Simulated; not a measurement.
# Zn4Se3S: from a guess to a relaxed structure, part 2 of 3

The task: take a trial cell of Zn4Se3S to zero force and stress.

DFT PBE, scalar-relativistic, plane waves, PAW. Earlier steps stand in the parts before.

## Step 3: Coarse relaxation

Contents of input.yaml:

```yaml
crystal:
  lattice:
    - [3.8940405, 0.0, 0.0]
    - [0.0, 3.8940405, 0.0]
    - [0.0, 0.0, 11.01400978]
  atoms:
    - { symbol: Zn, position: [0.5, 0.0, 0.125] }
    - { symbol: Zn, position: [0.0, 0.5, 0.375] }
    - { symbol: Zn, position: [0.5, 0.0, 0.625] }
    - { symbol: Zn, position: [0.0, 0.5, 0.875] }
    - { symbol: Se, position: [0.0, 0.0, 0.75] }
    - { symbol: Se, position: [0.5, 0.5, 0.0] }
    - { symbol: Se, position: [0.0, 0.0, 0.25] }
    - { symbol: S, position: [0.5, 0.5, 0.5] }
basis:
  ecutwfc: 420
kpoints:
  mp_grid: { grid: [4, 4, 2] }
hamiltonian:
  xc: pbe
scf:
  occupations: { method: gaussian, width: 0.1 }
  lower_state_search: "off"
output:
  forces: true
  stress: true
  eigenvalues: true
relax:
  adjacent_minimum: "off"
  f_tol: 0.04
  max_steps: 70
  cell: { stress_tol: 0.4 }
```

The run is started by

```bash
$ dft run input.yaml --threads 1 --pin off --max-ram 2560MiB --backend cpu --events-out ev --progress --plain --runs-dir out
```

Standard output:

```text
Warning: RAYON_NUM_THREADS=1 ignored (pool sized by the plan → 1); use --threads N
Engine: dft, x86_64-unknown-linux-gnu
Pseudopotentials: kind: paw
Pseudopotential: Zn, paw, valence charge 12, recommended cutoff 420 eV (normal), Zn.paw
Pseudopotential: Se, paw, valence charge 16, recommended cutoff 420 eV (normal), Se.paw
Pseudopotential: S, paw, valence charge 6, recommended cutoff 420 eV (normal), S.paw
Functional definition: PBE
  parameter kappa = 0.804
  parameter beta = 0.06672455060314922
  exchange = pbe_x(kappa = kappa, mu = beta*pi^2/3)
  correlation = pbe_c(beta = beta)
Crystal: 8 atoms, lattice volume = 167.012 Å³
Basis set: ecut = 420 eV, 3325 PW (Γ), exchange–correlation on 54×54×150 points (8 copies of the dense FFT grid, shifted against one another)
Bands: 62, of which v1, the nominal top of the filled ones, is band 51 counted from 1 (50 counted from 0)
Symmetry: 8 space group operations
Space group: P-4m2 (ITA 115), of the structure as read, at distance tolerance 5.5e-5 Å
k-points: 12 of 32
Non-local potential: Zn, projectors of the file, l = 0: 2, l = 1: 2, l = 2: 3, l = 3: 1
Non-local potential: Se, projectors of the file, l = 0: 2, l = 1: 2, l = 2: 3, l = 3: 1
Non-local potential: S, projectors of the file, l = 0: 2, l = 1: 2, l = 2: 2
PAW form: soft (Blöchl's): semilocal exchange-correlation on the pseudo side does not see the compensation charge
PAW one-centre angular grid: Zn, 590 points (default); XC on 64 Gauss nodes
PAW one-centre angular grid: Se, 590 points (default); XC on 64 Gauss nodes
PAW one-centre angular grid: S, 110 points (default); XC on 64 Gauss nodes
Initial density: superposition of atomic densities (neutral atoms: chi_scale 0, normalization atom), corrected by the library's trained network
Initial wavefunctions: pseudopotential atomic-orbital guess
Functional: x = pbe(κ = 0.804, μ = 0.2195149727645171), c = pbe(β = 0.06672455060314922)
SCF iter   1: F=—  HF=-30590.853909 eV  |F-HF|=—  |Δ(HF+E_count)|=         —  Δρ=5.54e-4  dr2=4.47e-4  ethr=1.77e-3  ⟨swp⟩=7.8  Hψ=3199  notcnv=0
preconditioner: auto → Resta (q_TF=auto, 2.513 Å⁻¹)  ε∞=5.7  [insulator: Δε(μ)=1.686 eV  Ē_g=11.297 eV  σ=0.100 eV  W_gap=1.00  n_scr=48 (ndim 8)  ℏωp=24.4 eV  f_vac=0.080  D(μ)=0.00/eV (n_scr^D=0)  ε∞_Penn≈5.7]
SCF iter   2: F=—  HF=-30590.854140 eV  |F-HF|=—  |Δ(HF+E_count)|=   2.31e-4  Δρ=4.37e-4  dr2=3.09e-4  ethr=4.38e-7  ⟨swp⟩=2.2  Hψ=1542  notcnv=0
SCF iter   3: F=—  HF=-30590.854128 eV  |F-HF|=—  |Δ(HF+E_count)|=   1.19e-5  Δρ=1.98e-4  dr2=6.53e-5  ethr=3.03e-7  ⟨swp⟩=2.0  Hψ=1293  notcnv=0
SCF iter   4: F=—  HF=-30590.854006 eV  |F-HF|=—  |Δ(HF+E_count)|=   1.22e-4  Δρ=8.46e-5  dr2=1.09e-5  ethr=6.41e-8  ⟨swp⟩=2.0  Hψ=929  notcnv=0
SCF iter   5: F=—  HF=-30590.854015 eV  |F-HF|=—  |Δ(HF+E_count)|=   8.86e-6  Δρ=5.58e-5  dr2=3.56e-6  ethr=1.06e-8  ⟨swp⟩=2.0  Hψ=1102  notcnv=0
SCF iter   6: F=—  HF=-30590.854015 eV  |F-HF|=—  |Δ(HF+E_count)|=   1.00e-7  Δρ=2.32e-5  dr2=1.00e-6  ethr=3.49e-9  ⟨swp⟩=2.1  Hψ=1067  notcnv=0
SCF iter   7: F=-30590.854015 eV  HF=-30590.854015 eV  |F-HF|=5.16e-8  |Δ(HF+E_count)|=   8.18e-8  Δρ=6.44e-6  dr2=7.28e-8  ethr=9.80e-11  ⟨swp⟩=8.2  Hψ=4133  notcnv=0
SCF 1 converged in 7 iterations: F = -30590.854015 eV  dr2 = 7.28e-8
relax step   1: F+E_penalty+E_count = -30590.85401466 eV  Δ(F+E_penalty+E_count) = +0.000e0 eV  max|allowed force component| = 7.773e-1 eV/Å  Δτ_max = 0.0000 Å  P = +6.290 GPa  Ω = 167.012 Å³  (7 SCF iters, dr2 threshold 1.00e-7 eV, accepted)
Crystal: 8 atoms, lattice volume = 177.354 Å³
Basis set: ecut = 420 eV, 3469 PW (Γ), exchange–correlation on 54×54×150 points (8 copies of the dense FFT grid, shifted against one another)
Initial density: handed on by an earlier stage of this run
Initial wavefunctions: those handed on with the density
iter 1 solved again at ethr=6.36e-5 eV; its pass at ethr=3.10e-3 eV (dr2=6.49e-2 eV) is discarded
SCF iter   1: F=—  HF=-30591.199564 eV  |F-HF|=—  |Δ(HF+E_count)|=         —  Δρ=7.65e-3  dr2=6.62e-2  ethr=6.36e-5  ⟨swp⟩=2.2  Hψ=4009  notcnv=0
preconditioner: auto → Resta (q_TF=auto, 2.488 Å⁻¹)  ε∞=5.6  [insulator: Δε(μ)=1.438 eV  Ē_g=11.006 eV  σ=0.100 eV  W_gap=1.00  n_scr=48 (ndim 8)  ℏωp=23.7 eV  f_vac=0.108  D(μ)=0.00/eV (n_scr^D=0)  ε∞_Penn≈5.6]
SCF iter   2: F=—  HF=-30591.182431 eV  |F-HF|=—  |Δ(HF+E_count)|=   1.71e-2  Δρ=3.83e-3  dr2=1.61e-2  ethr=6.36e-5  ⟨swp⟩=2.8  Hψ=1129  notcnv=0
SCF iter   3: F=—  HF=-30591.179851 eV  |F-HF|=—  |Δ(HF+E_count)|=   2.58e-3  Δρ=1.00e-3  dr2=1.55e-3  ethr=1.58e-5  ⟨swp⟩=2.0  Hψ=1250  notcnv=0
SCF iter   4: F=—  HF=-30591.180081 eV  |F-HF|=—  |Δ(HF+E_count)|=   2.30e-4  Δρ=6.56e-4  dr2=7.46e-4  ethr=1.52e-6  ⟨swp⟩=2.0  Hψ=1130  notcnv=0
SCF iter   5: F=—  HF=-30591.179809 eV  |F-HF|=—  |Δ(HF+E_count)|=   2.73e-4  Δρ=1.89e-4  dr2=1.01e-4  ethr=7.31e-7  ⟨swp⟩=2.0  Hψ=1123  notcnv=0
SCF iter   6: F=—  HF=-30591.179866 eV  |F-HF|=—  |Δ(HF+E_count)|=   5.78e-5  Δρ=5.84e-5  dr2=9.70e-6  ethr=9.93e-8  ⟨swp⟩=2.0  Hψ=1176  notcnv=0
SCF iter   7: F=—  HF=-30591.179879 eV  |F-HF|=—  |Δ(HF+E_count)|=   1.24e-5  Δρ=2.43e-5  dr2=8.97e-7  ethr=9.51e-9  ⟨swp⟩=2.0  Hψ=1240  notcnv=0
SCF iter   8: F=-30591.179879 eV  HF=-30591.179879 eV  |F-HF|=3.06e-7  |Δ(HF+E_count)|=   5.56e-7  Δρ=1.59e-5  dr2=2.94e-7  ethr=7.84e-10  ⟨swp⟩=7.4  Hψ=3628  notcnv=0
SCF 2 converged in 8 iterations: F = -30591.179879 eV  dr2 = 2.94e-7
relax step   2: F+E_penalty+E_count = -30591.17987907 eV  Δ(F+E_penalty+E_count) = -3.259e-1 eV  max|allowed force component| = 2.106e-1 eV/Å  Δτ_max = 0.0831 Å  P = +1.525 GPa  Ω = 177.354 Å³  energy of the carried Pulay correction = -4.097e-3 eV  (8 SCF iters, dr2 threshold 8.00e-7 eV, accepted)
Crystal: 8 atoms, lattice volume = 180.956 Å³
Basis set: ecut = 420 eV, 3525 PW (Γ), exchange–correlation on 54×54×150 points (8 copies of the dense FFT grid, shifted against one another)
iter 1 solved again at ethr=4.17e-6 eV; its pass at ethr=3.10e-3 eV (dr2=4.25e-3 eV) is discarded
SCF iter   1: F=—  HF=-30591.204216 eV  |F-HF|=—  |Δ(HF+E_count)|=         —  Δρ=1.82e-3  dr2=4.14e-3  ethr=4.17e-6  ⟨swp⟩=1.6  Hψ=3336  notcnv=0
preconditioner: auto → Resta (q_TF=auto, 2.480 Å⁻¹)  ε∞=5.6  [insulator: Δε(μ)=1.326 eV  Ē_g=10.906 eV  σ=0.100 eV  W_gap=1.00  n_scr=48 (ndim 8)  ℏωp=23.4 eV  f_vac=0.106  D(μ)=0.00/eV (n_scr^D=0)  ε∞_Penn≈5.6]
SCF iter   2: F=—  HF=-30591.203138 eV  |F-HF|=—  |Δ(HF+E_count)|=   1.08e-3  Δρ=9.31e-4  dr2=1.06e-3  ethr=4.06e-6  ⟨swp⟩=2.1  Hψ=1066  notcnv=0
SCF iter   3: F=—  HF=-30591.202952 eV  |F-HF|=—  |Δ(HF+E_count)|=   1.86e-4  Δρ=1.61e-4  dr2=9.41e-5  ethr=1.04e-6  ⟨swp⟩=2.0  Hψ=1118  notcnv=0
SCF iter   4: F=—  HF=-30591.202881 eV  |F-HF|=—  |Δ(HF+E_count)|=   7.09e-5  Δρ=1.69e-4  dr2=3.86e-5  ethr=9.23e-8  ⟨swp⟩=2.0  Hψ=1356  notcnv=0
SCF iter   5: F=—  HF=-30591.202870 eV  |F-HF|=—  |Δ(HF+E_count)|=   1.10e-5  Δρ=5.05e-5  dr2=4.66e-6  ethr=3.78e-8  ⟨swp⟩=2.0  Hψ=1356  notcnv=0
SCF iter   6: F=—  HF=-30591.202873 eV  |F-HF|=—  |Δ(HF+E_count)|=   2.78e-6  Δρ=2.29e-5  dr2=8.41e-7  ethr=4.57e-9  ⟨swp⟩=2.0  Hψ=1356  notcnv=0
SCF iter   7: F=-30591.202874 eV  HF=-30591.202874 eV  |F-HF|=3.62e-7  |Δ(HF+E_count)|=   9.84e-7  Δρ=8.61e-6  dr2=1.66e-7  ethr=7.84e-10  ⟨swp⟩=6.3  Hψ=3225  notcnv=0
SCF 3 converged in 7 iterations: F = -30591.202874 eV  dr2 = 1.66e-7
relax step   3: F+E_penalty+E_count = -30591.20287441 eV  Δ(F+E_penalty+E_count) = -2.300e-2 eV  max|allowed force component| = 2.170e-2 eV/Å  Δτ_max = 0.0226 Å  P = +0.225 GPa  Ω = 180.956 Å³  energy of the carried Pulay correction = -5.468e-3 eV  (7 SCF iters, dr2 threshold 8.00e-7 eV, accepted)
Basis set: ecut = 420 eV, 3525 PW (Γ), exchange–correlation on 54×54×160 points (8 copies of the dense FFT grid, shifted against one another)
Initial wavefunctions: pseudopotential atomic-orbital guess (no wavefunctions were taken with the density)
iter 1 solved again at ethr=2.33e-7 eV; its pass at ethr=3.10e-3 eV (dr2=2.38e-4 eV) is discarded
SCF iter   1: F=—  HF=-30591.165911 eV  |F-HF|=—  |Δ(HF+E_count)|=         —  Δρ=1.02e-3  dr2=6.90e-5  ethr=2.33e-7  ⟨swp⟩=2.8  Hψ=4891  notcnv=0
preconditioner: auto → Resta (q_TF=auto, 2.480 Å⁻¹)  ε∞=5.6  [insulator: Δε(μ)=1.324 eV  Ē_g=10.917 eV  σ=0.100 eV  W_gap=1.00  n_scr=48 (ndim 8)  ℏωp=23.4 eV  f_vac=0.103  D(μ)=0.00/eV (n_scr^D=0)  ε∞_Penn≈5.6]
SCF iter   2: F=—  HF=-30591.197215 eV  |F-HF|=—  |Δ(HF+E_count)|=   3.13e-2  Δρ=5.28e-4  dr2=2.84e-5  ethr=6.76e-8  ⟨swp⟩=2.0  Hψ=1176  notcnv=0
SCF iter   3: F=—  HF=-30591.207479 eV  |F-HF|=—  |Δ(HF+E_count)|=   1.03e-2  Δρ=1.40e-4  dr2=2.15e-6  ethr=2.78e-8  ⟨swp⟩=2.0  Hψ=1168  notcnv=0
SCF iter   4: F=—  HF=-30591.208235 eV  |F-HF|=—  |Δ(HF+E_count)|=   7.56e-4  Δρ=3.21e-5  dr2=7.13e-7  ethr=2.10e-9  ⟨swp⟩=2.0  Hψ=1176  notcnv=0
SCF iter   5: F=—  HF=-30591.208256 eV  |F-HF|=—  |Δ(HF+E_count)|=   2.07e-5  Δρ=1.01e-5  dr2=1.78e-7  ethr=6.99e-10  ⟨swp⟩=2.0  Hψ=1088  notcnv=0
SCF iter   6: F=—  HF=-30591.208258 eV  |F-HF|=—  |Δ(HF+E_count)|=   2.13e-6  Δρ=4.70e-6  dr2=5.53e-8  ethr=1.74e-10  ⟨swp⟩=2.2  Hψ=1202  notcnv=0
SCF iter   7: F=—  HF=-30591.208258 eV  |F-HF|=—  |Δ(HF+E_count)|=   3.74e-7  Δρ=1.57e-6  dr2=7.75e-9  ethr=5.42e-11  ⟨swp⟩=2.0  Hψ=1171  notcnv=0
SCF iter   8: F=-30591.208258 eV  HF=-30591.208258 eV  |F-HF|=6.94e-9  |Δ(HF+E_count)|=   1.75e-8  Δρ=7.77e-7  dr2=4.62e-10  ethr=5.02e-12  ⟨swp⟩=4.3  Hψ=2685  notcnv=0
SCF 4 converged in 8 iterations: F = -30591.208258 eV  dr2 = 4.62e-10
relax step   4: F+E_penalty+E_count = -30591.20825840 eV  Δ(F+E_penalty+E_count) = -5.384e-3 eV  max|allowed force component| = 2.214e-2 eV/Å  Δτ_max = 0.0000 Å  P = +0.220 GPa  Ω = 180.956 Å³  stress off target by 2.29e-1 GPa  SCF on the basis re-selected at this cell (its energy is not comparable with the rows above)  (8 SCF iters)
basis re-selected at this cell: Δ(F+E_penalty+E_count) = -5.384e-3 eV, ΔP = -0.005 GPa vs the last step (what re-selecting the basis moved, of the pressure what is left beyond the Pulay correction that the steps carried, after the strain that the cell walked since its last selection, with what the two solves' SCF thresholds leave and, on support functions, any second-order correction that the steps lacked; it is no measure of the basis error at this ecutwfc). The dense FFT grid was sized anew with the basis: this SCF ran on 27×27×80 points, the steps before it on 27×27×75, so part of this shift can come from that change (see relax.cell in the input reference). This SCF's stress stands 2.29e-1 GPa from its target on what of the cell is left free (relax.cell.stress_tol is 4.00e-1 GPa) and its largest allowed force component is 2.21e-2 eV/Å (relax.f_tol is 4.00e-2 eV/Å): within both
SCF converged after 8 iterations
Free energy (F): -30591.208258 eV
Harris-Foulkes:  -30591.208258 eV  (|F-HF|=6.94e-9)
Internal energy: -30591.208258 eV  (E = F + TS)
E sigma→0 (E₀):  -30591.208258 eV
Fermi energy:    6.877096 eV
--- Per-component energies (eV) ---
  E_band       = -1170.551172
  E_kinetic    = 986.275624
  E_local      = -15794.067088  (includes V_loc(G=0)·N_el)
  E_nonlocal   = 698.984313
  E_hartree    = 7233.017673
  E_xc         = -957.310656
  E_vxc        = -588.289935  (∫ρ·V_xc dr)
  E_paw        = -13648.116786  (= ΣΔE_a)
  E_vpaw       = -939.484502  (= ΣTr[D̂ρ^β])
  E_aug_tail   = -0.003073  (compensation charges beyond the density's cutoff)
  E_ewald      = -9109.988266
  E_smearing   = -0.000000  (= −TS)
  E_closure    = 0.000000  (closes the sum)
  Σ components = -30591.208258   (vs F -30591.208258, Δ=0.00e0)
--- Forces (eV/Å), atoms counted from 1 ---
  atom   1  Zn     0.00000000     0.00000000     0.00667510
  atom   2  Zn     0.00000000     0.00000000     0.02214115
  atom   3  Zn     0.00000000     0.00000000    -0.02214115
  atom   4  Zn     0.00000000     0.00000000    -0.00667510
  atom   5  Se    -0.00000000    -0.00000000     0.00550367
  atom   6  Se    -0.00000000    -0.00000000    -0.00000000
  atom   7  Se    -0.00000000    -0.00000000    -0.00550367
  atom   8  S     -0.00000000    -0.00000000    -0.00000000
  max |Σ_I F_I| component: 3.74e-16 eV/Å
--- Stress (GPa, compression-positive) ---
        0.228512       0.000000      -0.000000
        0.000000       0.228512      -0.000000
       -0.000000      -0.000000       0.203208
  P = ⅓ Tr σ = 0.2201 GPa (2.201 kbar)
--- Band table (eV; the first three rows and the last of 12) ---
  k-point 0: bands = ["-40.5024", "-40.5024", "-40.5007", "-40.4961", "-40.4934", "-40.4934", "-40.4926", "-40.4926", "-40.4919", "-40.4917", "-40.4917", "-40.4854", "-40.4854", "-40.4811", "-40.4811", "-6.8548", "-6.3781", "-6.3706", "-5.8078", "-0.2515", "-0.2270", "-0.2270", "-0.2087", "-0.1914", "-0.1631", "-0.1071", "-0.1071", "-0.0871", "-0.0871", "0.0447", "0.0447", "0.1267", "0.1453", "0.1540", "0.1594", "0.1858", "0.1913", "0.2129", "0.3501", "1.6319", "3.4327", "3.4569", "3.9808", "3.9808", "4.8705", "4.8705", "5.1403", "5.1403", "6.1925", "6.2153", "6.2153", "7.5335", "9.3149", "9.6546", "10.1039", "10.2283", "10.3314", "10.4048", "12.1501", "12.1501", "12.1608", "14.2253"]
  k-point 1: bands = ["-40.5024", "-40.5024", "-40.5007", "-40.4961", "-40.4934", "-40.4934", "-40.4926", "-40.4926", "-40.4919", "-40.4917", "-40.4917", "-40.4854", "-40.4854", "-40.4811", "-40.4811", "-6.7326", "-6.7092", "-6.0080", "-5.9623", "-0.2499", "-0.2171", "-0.2171", "-0.2032", "-0.1890", "-0.1649", "-0.1564", "-0.1564", "-0.0125", "-0.0125", "0.0091", "0.0091", "0.1450", "0.1494", "0.1557", "0.1768", "0.1958", "0.2054", "0.2060", "0.2239", "2.1756", "2.2637", "4.0871", "4.0871", "4.4882", "4.4882", "4.9176", "4.9678", "5.6922", "5.6922", "5.9231", "5.9231", "8.8458", "8.9398", "9.5553", "9.5613", "9.9500", "10.1013", "11.4140", "11.4282", "12.7322", "12.7322", "12.8124"]
  k-point 2: bands = ["-40.5024", "-40.5024", "-40.5006", "-40.4960", "-40.4934", "-40.4934", "-40.4927", "-40.4926", "-40.4919", "-40.4917", "-40.4917", "-40.4853", "-40.4853", "-40.4812", "-40.4812", "-6.6044", "-6.2347", "-6.2307", "-5.8319", "-0.2032", "-0.2010", "-0.1711", "-0.1460", "-0.1318", "-0.1136", "-0.1097", "-0.0998", "-0.0369", "-0.0237", "0.0029", "0.0840", "0.1474", "0.1573", "0.1656", "0.1734", "0.1824", "0.1855", "0.1870", "0.4294", "1.6506", "2.2425", "2.3558", "3.2329", "4.0524", "4.3273", "5.0258", "5.0548", "5.1221", "5.3163", "5.3692", "6.0327", "9.2517", "9.5787", "9.7397", "9.9305", "11.6027", "11.8947", "12.0766", "12.1525", "12.5471", "12.9516", "13.3392"]
  k-point 11: bands = ["-40.5025", "-40.5025", "-40.5005", "-40.4957", "-40.4935", "-40.4935", "-40.4927", "-40.4927", "-40.4920", "-40.4916", "-40.4916", "-40.4850", "-40.4850", "-40.4812", "-40.4812", "-5.8334", "-5.8152", "-5.8136", "-5.8134", "-0.1697", "-0.1697", "-0.1010", "-0.1010", "0.0014", "0.0149", "0.0249", "0.0435", "0.0471", "0.0471", "0.0773", "0.0773", "0.1863", "0.1863", "0.1936", "0.1936", "0.3795", "0.3977", "0.4012", "0.4037", "1.5205", "1.5205", "1.6936", "1.6936", "3.6354", "3.8003", "3.8003", "3.8681", "3.8701", "3.8701", "3.9394", "3.9658", "10.1150", "10.1563", "10.2018", "10.4079", "10.5005", "10.5005", "10.7009", "10.7009", "15.1949", "15.1949", "15.2832"]
--- Relaxed structure (3 steps of the walk, 3 accepted, 1 SCFs on fresh bases) ---
  F+E_penalty+E_count = -30591.20825840 eV   max|allowed force component| = 2.214e-2 eV/Å   (the final SCF, on the basis selected at the relaxed cell)
  cell:  # Å, volume = 180.9560 Å³
    - [4.0120279641101675, 0.0, -1.7022976544535627e-35]
    - [0.0, 4.0120279641101675, 0.0]
    - [-4.814824862407723e-35, 0.0, 11.24204092862924]
  atoms:
    - { symbol: Zn, position: [0.5, 0.0, 0.12832522523419157] }
    - { symbol: Zn, position: [8.405995235729506e-34, 0.5, 0.3846034050290876] }
    - { symbol: Zn, position: [0.5, 0.0, 0.6153965949709126] }
    - { symbol: Zn, position: [1.6319338486832258e-33, 0.5, 0.8716747747658086] }
    - { symbol: Se, position: [1.6257515492683013e-33, 0.0, 0.7434751981934177] }
    - { symbol: Se, position: [0.5, 0.5, 1.9687692205508547e-20] }
    - { symbol: Se, position: [-1.5395857511727983e-33, 0.0, 0.2565248018065825] }
    - { symbol: S, position: [0.5, 0.5, 0.5] }
```

Wall time 93 s (1 thread of AMD EPYC (Zen 3), shared host); peak memory 0.47 GiB.

The steps of the relaxation:

| step | E - E(step 1) (eV/cell) | largest force component (eV/Å) | pressure (GPa) | volume (Å³) |
| --- | --- | --- | --- | --- |
| 1 | 0.0000 | 0.7773 | 6.29 | 167.01 |
| 2 | -0.3259 | 0.2106 | 1.52 | 177.35 |
| 3 | -0.3489 | 0.0217 | 0.23 | 180.96 |
| 4 | -0.3542 | 0.0221 | 0.22 | 180.96 |

Step 1 is the start. Step 4 repeats the geometry before it on a plane-wave basis chosen anew for that cell, so its energy need not be comparable with the rows above.

|  | before | after | change |
| --- | --- | --- | --- |
| a (Å) | 3.894 | 4.012 | +3.0 % |
| b (Å) | 3.894 | 4.012 | +3.0 % |
| c (Å) | 11.014 | 11.242 | +2.1 % |
| volume (Å³/atom) | 20.88 | 22.62 | +8.3 % |
| shortest distance (Å) | 2.385 | 2.389 | +0.2 % |
| space group (0.01 Å) | P-4m2 | P-4m2 | same |

The run keeps the 8 symmetry operations of the start, so it could not have lowered the symmetry.

[end of part 2 of 3]
